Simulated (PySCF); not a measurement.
# C2H6GeO2: NMR shifts, electronic excitations and K edges in gas and solvents, part 2 of 2

PySCF 2.14.0. Atoms count from 0. The steps go on from the part before.

### 6 TDDFT and polarisability: CAM-B3LYP/def2-SVPD in dichloromethane

What the job is given:

```
{"job": {"kind": "uv", "xc": "CAM-B3LYP", "basis": "def2-SVPD", "solvent": "dichloromethane", "nstates": 6, "ntriplets": 0}, "charge": 0, "multiplicity": 1}
C     -0.840420     0.856521    -0.437474
C     -1.179090    -0.520610     0.142771
O     -0.154761    -0.900826     1.037662
Ge     1.373068    -0.153566     0.479722
O      0.546635     0.910091    -0.698562
H     -1.391180     1.035060    -1.375469
H     -1.128015     1.650280     0.280173
H     -1.270315    -1.262755    -0.674927
H     -2.139212    -0.495616     0.683678
H      2.039877     0.591579     1.645101
H      2.313220    -1.113624    -0.263413
```

Level: TDDFT CAM-B3LYP/def2-SVPD, vertical, IEF-PCM dichloromethane (non-equilibrium linear response), core orbitals frozen in the response.

The program printed:

```text
coarse grid: 42968 points
cycle   1  E = -2306.7353878972  dE =  8.083e-02  |g| = 9.826e-01  |ddm| = 4.513e+00
cycle   2  E = -2306.5809514938  dE =  1.544e-01  |g| = 1.376e+00  |ddm| = 2.696e+00
cycle   3  E = -2306.9036803786  dE = -3.227e-01  |g| = 7.057e-02  |ddm| = 1.436e+00
cycle   4  E = -2306.9044116382  dE = -7.313e-04  |g| = 3.738e-02  |ddm| = 1.327e-01
cycle   5  E = -2306.9045829756  dE = -1.713e-04  |g| = 4.961e-03  |ddm| = 4.177e-02
cycle   6  E = -2306.9045871857  dE = -4.210e-06  |g| = 8.521e-04  |ddm| = 1.170e-02
final grid: 90104 points
cycle   7  E = -2306.9045319528  dE = -1.719e-07  |g| = 5.992e-04  |ddm| = 4.564e-03
cycle   8  E = -2306.9045319771  dE = -2.437e-08  |g| = 5.140e-04  |ddm| = 1.739e-03
cycle   9  E = -2306.9045320356  dE = -5.844e-08  |g| = 4.640e-05  |ddm| = 6.913e-04
cycle  10  E = -2306.9045320360  dE = -4.352e-10  |g| = 2.384e-05  |ddm| = 8.837e-05
converged SCF energy = -2306.9045320360

Static polarisability (au): isotropic 72.470, principal 65.124 69.842 82.445

Singlet excitations
state   eV       nm        f      main configurations
  1   6.7534    183.6   0.00557   H-1->L 0.89
  2   6.8593    180.8   0.00544   H->L 0.90
  3   7.3568    168.5   0.00005   H->L+1 0.59, H->L+2 0.30
  4   7.5395    164.4   0.02663   H-1->L+1 0.58, H-1->L+2 0.27
  5   7.8025    158.9   0.00105   H->L+2 0.47, H->L+1 0.32, H->L+4 0.14
  6   7.8371    158.2   0.12120   H-1->L+2 0.58, H-1->L+1 0.33
```

It took 28 s on 1 thread, shared host.

This run: HOMO -9.26 eV, LUMO 0.89 eV; lowest singlet 6.75 eV.

### 7 TDDFT and polarisability: CAM-B3LYP/def2-SVPD in water

Same as in step 6 but for these lines:

```diff
@@ -1,2 +1,2 @@
-{"job": {"kind": "uv", "xc": "CAM-B3LYP", "basis": "def2-SVPD", "solvent": "dichloromethane", "nstates": 6, "ntriplets": 0}, "charge": 0, "multiplicity": 1}
+{"job": {"kind": "uv", "xc": "CAM-B3LYP", "basis": "def2-SVPD", "solvent": "water", "nstates": 6, "ntriplets": 0}, "charge": 0, "multiplicity": 1}
 C     -0.840420     0.856521    -0.437474
```

Level: TDDFT CAM-B3LYP/def2-SVPD, vertical, IEF-PCM water (non-equilibrium linear response), core orbitals frozen in the response.

The program printed:

```text
coarse grid: 42968 points
cycle   1  E = -2306.7376859424  dE =  7.858e-02  |g| = 9.806e-01  |ddm| = 4.513e+00
cycle   2  E = -2306.5862676139  dE =  1.514e-01  |g| = 1.369e+00  |ddm| = 2.692e+00
cycle   3  E = -2306.9049018509  dE = -3.186e-01  |g| = 7.016e-02  |ddm| = 1.431e+00
cycle   4  E = -2306.9056296182  dE = -7.278e-04  |g| = 3.702e-02  |ddm| = 1.327e-01
cycle   5  E = -2306.9057970884  dE = -1.675e-04  |g| = 4.934e-03  |ddm| = 4.156e-02
cycle   6  E = -2306.9058012951  dE = -4.207e-06  |g| = 8.432e-04  |ddm| = 1.182e-02
final grid: 90104 points
cycle   7  E = -2306.9057459647  dE = -1.701e-07  |g| = 5.905e-04  |ddm| = 4.538e-03
cycle   8  E = -2306.9057459887  dE = -2.404e-08  |g| = 5.068e-04  |ddm| = 1.722e-03
cycle   9  E = -2306.9057460453  dE = -5.661e-08  |g| = 4.420e-05  |ddm| = 6.830e-04
cycle  10  E = -2306.9057460457  dE = -3.997e-10  |g| = 2.344e-05  |ddm| = 8.520e-05
converged SCF energy = -2306.9057460457

Static polarisability (au): isotropic 75.726, principal 68.098 73.855 85.227

Singlet excitations
state   eV       nm        f      main configurations
  1   6.7663    183.2   0.00518   H-1->L 0.89
  2   6.8796    180.2   0.00504   H->L 0.90
  3   7.3672    168.3   0.00007   H->L+1 0.61, H->L+2 0.28
  4   7.5479    164.3   0.02316   H-1->L+1 0.60, H-1->L+2 0.24
  5   7.8408    158.1   0.00096   H->L+2 0.50, H->L+1 0.30, H->L+4 0.13
  6   7.8787    157.4   0.11782   H-1->L+2 0.60, H-1->L+1 0.30
```

Run time: 26 s. Hardware: 1 thread, shared host.

Key values: HOMO -9.27 eV, LUMO 0.90 eV; lowest singlet 6.77 eV.

### 8 K-edge absorption: BHandHLYP/def2-SVPD+aug-pcX-1+pcseg-1

Same as in step 7 but for these lines:

```diff
@@ -1,2 +1,2 @@
-{"job": {"kind": "uv", "xc": "CAM-B3LYP", "basis": "def2-SVPD", "solvent": "water", "nstates": 6, "ntriplets": 0}, "charge": 0, "multiplicity": 1}
+{"job": {"kind": "xas", "xc": "BHandHLYP", "basis": {"default": "aug-pcX-1", "H": "pcseg-1", "Ge": "def2-SVPD"}}, "charge": 0, "multiplicity": 1}
 C     -0.840420     0.856521    -0.437474
```

Method: core-valence-separated TDA BHandHLYP/aug-pcX-1 H:pcseg-1 Ge:def2-SVPD, K edges, non-relativistic, gas phase.

The program printed:

```text
coarse grid: 42968 points
cycle   1  E = -2306.7067794895  dE =  6.657e-02  |g| = 9.114e-01  |ddm| = 3.608e+00
cycle   2  E = -2306.6174686146  dE =  8.931e-02  |g| = 1.186e+00  |ddm| = 1.769e+00
cycle   3  E = -2306.8520672041  dE = -2.346e-01  |g| = 5.766e-02  |ddm| = 9.993e-01
cycle   4  E = -2306.8525946621  dE = -5.275e-04  |g| = 3.048e-02  |ddm| = 9.207e-02
cycle   5  E = -2306.8527124823  dE = -1.178e-04  |g| = 4.886e-03  |ddm| = 3.082e-02
cycle   6  E = -2306.8527158986  dE = -3.416e-06  |g| = 6.912e-04  |ddm| = 5.316e-03
final grid: 90104 points
cycle   7  E = -2306.8526972315  dE = -1.250e-07  |g| = 5.138e-04  |ddm| = 2.935e-03
cycle   8  E = -2306.8526972302  dE =  1.276e-09  |g| = 5.547e-04  |ddm| = 8.633e-04
cycle   9  E = -2306.8526972810  dE = -5.074e-08  |g| = 7.001e-05  |ddm| = 4.477e-04
cycle  10  E = -2306.8526972819  dE = -9.145e-10  |g| = 1.534e-05  |ddm| = 7.406e-05
converged SCF energy = -2306.8526972819

C K edge
   eV          f      from atoms
  286.671   0.01275   C1 C0
  286.680   0.05503   C0 C1
  287.055   0.02559   C1 C0
  287.063   0.00010   C0 C1
  287.449   0.01444   C1 C0
  287.457   0.05129   C0 C1
  287.877   0.00058   C0
  287.878   0.00036   C1
  288.358   0.00197   C1 C0
  288.359   0.00119   C0 C1
  288.645   0.00139   C1 C0
  288.647   0.00152   C0 C1

O K edge
   eV          f      from atoms
  531.795   0.01883   O2
  531.800   0.01934   O4
  533.371   0.01444   O4
  533.373   0.01049   O2
  533.680   0.00330   O4 O2
  533.680   0.00177   O2 O4
  533.941   0.01573   O4
  533.942   0.03607   O2
  534.448   0.00188   O4
  534.448   0.00314   O2
  534.569   0.00089   O2
  534.569   0.00127   O4
```

Run time: 19 s. Hardware: 1 thread, shared host.

### 9 Run by run: NMR shifts

Shifts (ppm), means over like atoms, with basis size and wall time:

```tsv
run	C0	H9	H5	O2	Ge3	functions	time
PBE0/pcSseg-1 in dichloromethane	69.6	5.70	3.93	35.0	58	139	21 s
PBE0/pcSseg-1 in water	69.7	5.72	3.95	35.0	58	139	17 s
```

The continuum's effect on the ground state:

```tsv
solvent	ε	polarisation energy (Eh)	μ (D)
dichloromethane	8.93	-0.0071	0.15
water	78.36	-0.0086	0.16
```

### 10 Side by side: electronic excitations

Excitations and ground-state properties, with basis size and wall time:

```tsv
run	lowest singlet (eV)	brightest (eV)	f	gap (eV)	α (Å³)	μ (D)	functions	time
CAM-B3LYP/def2-SVPD	6.69	7.73	0.084	10.03	8.54	0.05	172	31 s
CAM-B3LYP/def2-SVPD in dichloromethane	6.75	7.84	0.121	10.15	10.74	0.00	172	28 s
CAM-B3LYP/def2-SVPD in water	6.77	7.88	0.118	10.17	11.22	0.01	172	26 s
```

The continuum's effect on the ground state:

```tsv
solvent	ε	polarisation energy (Eh)	μ (D)
dichloromethane	8.93	-0.0071	0.00
water	78.36	-0.0086	0.01
```

### 11 What came out

The summary covers parts 1 to 2.

```
                                                                                quantity                                                  value
                                                                             point group                                                     C2
                                                    rotational constants (main isotopes)                                   6.31, 3.27, 2.32 GHz
13C shifts against TMS (PBE0/pcSseg-1, dichloromethane, means over atoms taken as alike)                                               69.6 ppm
 1H shifts against TMS (PBE0/pcSseg-1, dichloromethane, means over atoms taken as alike)                                         5.70, 3.93 ppm
17O shifts against H2O (PBE0/pcSseg-1, dichloromethane, means over atoms taken as alike)                                               35.0 ppm
                              73Ge shifts against GeMe4 (PBE0/pcSseg-1, dichloromethane)                                                 58 ppm
                                                    lowest singlet (CAM-B3LYP/def2-SVPD)                            6.69 eV (185 nm), f = 0.005
                                                brightest single state of those computed                            state 6, 7.73 eV, f = 0.084
                                                                                C K edge  first line 286.67 eV, strongest 286.68 eV (f = 0.055)
                                                                                O K edge  first line 531.79 eV, strongest 533.94 eV (f = 0.036)
                                                               range of the shift of Ge3                                           58 to 58 ppm
                                                             range of the lowest singlet                                        6.69 to 6.77 eV
```

**Reading.** At PBE0/pcSseg-1: The largest span, 146 ppm, is at Ge3, where the paramagnetic term is -1485 ppm. The lowest singlet, at 6.69 eV, is HOMO−1→LUMO 0.90 and is weak; of the 6 states computed, the strongest absorption comes from state 6 at 7.73 eV (the last computed, so partners may be missing). At the C edge the strongest single line lifts a 1s electron of C0 and C1 into several orbitals, led by LUMO (weight 0.29), 0.0 eV above the first line. At the O edge the strongest single line lifts a 1s electron of O2 into several orbitals, led by LUMO+6 (weight 0.26), 2.1 eV above the first line. Absolute edge energies from this method are off by several eV; spacings are better. The continuum holds electrostatics alone: no hydrogen bonds to the solvent, and the gas-phase geometry is kept. The lowest singlet runs from 6.69 eV (CAM-B3LYP/def2-SVPD) to 6.77 eV (CAM-B3LYP/def2-SVPD in water), while the orbital gap spans 10.03 to 10.17 eV. The lowest state need not be the same one in every run. Spin-orbit coupling is left out, which matters for shieldings and couplings at and beside the heavy atoms.
